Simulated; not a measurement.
# Hf3ZnN: a trial structure relaxed

Where does Hf3ZnN go from the start given, cubic perovskite type (Pm-3m, No. 221)?

Method: DFT r2SCAN, scalar-relativistic, plane waves, PAW.

**1. The starting structure**

The structure is cubic, space group Pm-3m (No. 221). Conventional cell: a = 4.289 Å, b = 4.289 Å, c = 4.289 Å, α = 90.00°, β = 90.00°, γ = 90.00°. Hf (site symmetry 4/mmm) has 2 N at 2.14 Å as nearest neighbours. Zn (site symmetry m-3m) is surrounded by 12 Hf at 3.03 Å. Around N (site symmetry m-3m) lie 6 Hf at 2.14 Å.

Structure file:

```
CELL_PARAMETERS angstrom
4.28897 0.00000 0.00000
0.00000 4.28897 0.00000
0.00000 0.00000 4.28897
ATOMIC_POSITIONS crystal
Hf 0.00000 0.50000 0.50000
Hf 0.50000 0.00000 0.50000
Hf 0.50000 0.50000 0.00000
Zn 0.00000 0.00000 0.00000
N 0.50000 0.50000 0.50000
```

**2. Quick check of gap, pressure and forces**

Input file input.yaml:

```yaml
crystal:
  lattice:
    - [4.2889705703, 0.0, 0.0]
    - [0.0, 4.2889705703, 0.0]
    - [0.0, 0.0, 4.2889705703]
  atoms:
    - { symbol: Hf, position: [0.0, 0.5, 0.5] }
    - { symbol: Hf, position: [0.5, 0.0, 0.5] }
    - { symbol: Hf, position: [0.5, 0.5, 0.0] }
    - { symbol: Zn, position: [0.0, 0.0, 0.0] }
    - { symbol: "N", position: [0.5, 0.5, 0.5] }
basis:
  ecutwfc: 500
kpoints:
  mp_grid: { grid: [4, 4, 4] }
hamiltonian:
  xc: r2scan
scf:
  occupations: { method: gaussian, width: 0.1 }
  lower_state_search: "off"
output:
  forces: true
  stress: true
  eigenvalues: true
```

Command:

```
dft run input.yaml --threads 1 --pin off --max-ram 2560MiB --backend cpu --events-out ev --progress --plain --runs-dir out
```

Standard output (excerpt; [...] marks lines left out):

```text
Warning: RAYON_NUM_THREADS=1 ignored (pool sized by the plan → 1); use --threads N
[...]
Pseudopotentials: kind: paw
Pseudopotential: Hf, paw, valence charge 26, recommended cutoff 500 eV (meta_gga), Hf.paw
Pseudopotential: Zn, paw, valence charge 12, recommended cutoff 500 eV (meta_gga), Zn.paw
Pseudopotential: N, paw, valence charge 5, recommended cutoff 500 eV (meta_gga), N.paw
Functional definition: r2SCAN
[...]
Crystal: 5 atoms, lattice volume = 78.897 Å³
Basis set: ecut = 500 eV, 2007 PW (Γ), exchange–correlation on 128×128×128 points (64 copies of the dense FFT grid, shifted against one another)
Bands: 57, of which v1, the nominal top of the filled ones, is band 48 counted from 1 (47 counted from 0)
[...]
SCF converged after 9 iterations
Free energy (F): -50913.529395 eV
[...]
E sigma→0 (E₀):  -50913.524425 eV
Entropy (-TS):   -0.009942 eV (-1.988 meV/atom)
Fermi energy:    20.352149 eV
[...]
--- Forces (eV/Å), atoms counted from 1 ---
  atom   1  Hf     0.00000000    -0.00000000    -0.00000000
  atom   2  Hf    -0.00000000    -0.00000000     0.00000000
  atom   3  Hf     0.00000000    -0.00000000     0.00000000
  atom   4  Zn    -0.00000000     0.00000000     0.00000000
  atom   5  N      0.00000000    -0.00000000     0.00000000
[...]
--- Stress (GPa, compression-positive) ---
       10.436347       0.000000       0.000000
        0.000000      10.436347       0.000000
        0.000000       0.000000      10.436347
  P = ⅓ Tr σ = 10.4363 GPa (104.363 kbar)
--- Band table (eV; the first three rows and the last of 10) ---
[...]
```

It took 6.6 s on 1 thread of Arm Neoverse V2, shared host; peak memory 0.52 GiB.

From the probe: pressure 10.4 GPa, largest force 0.00 eV/Å, gap on this mesh none (metal). With stress or forces this large, a rough relaxation on a coarse mesh goes ahead of the careful one.

[end of part 1 of 3]
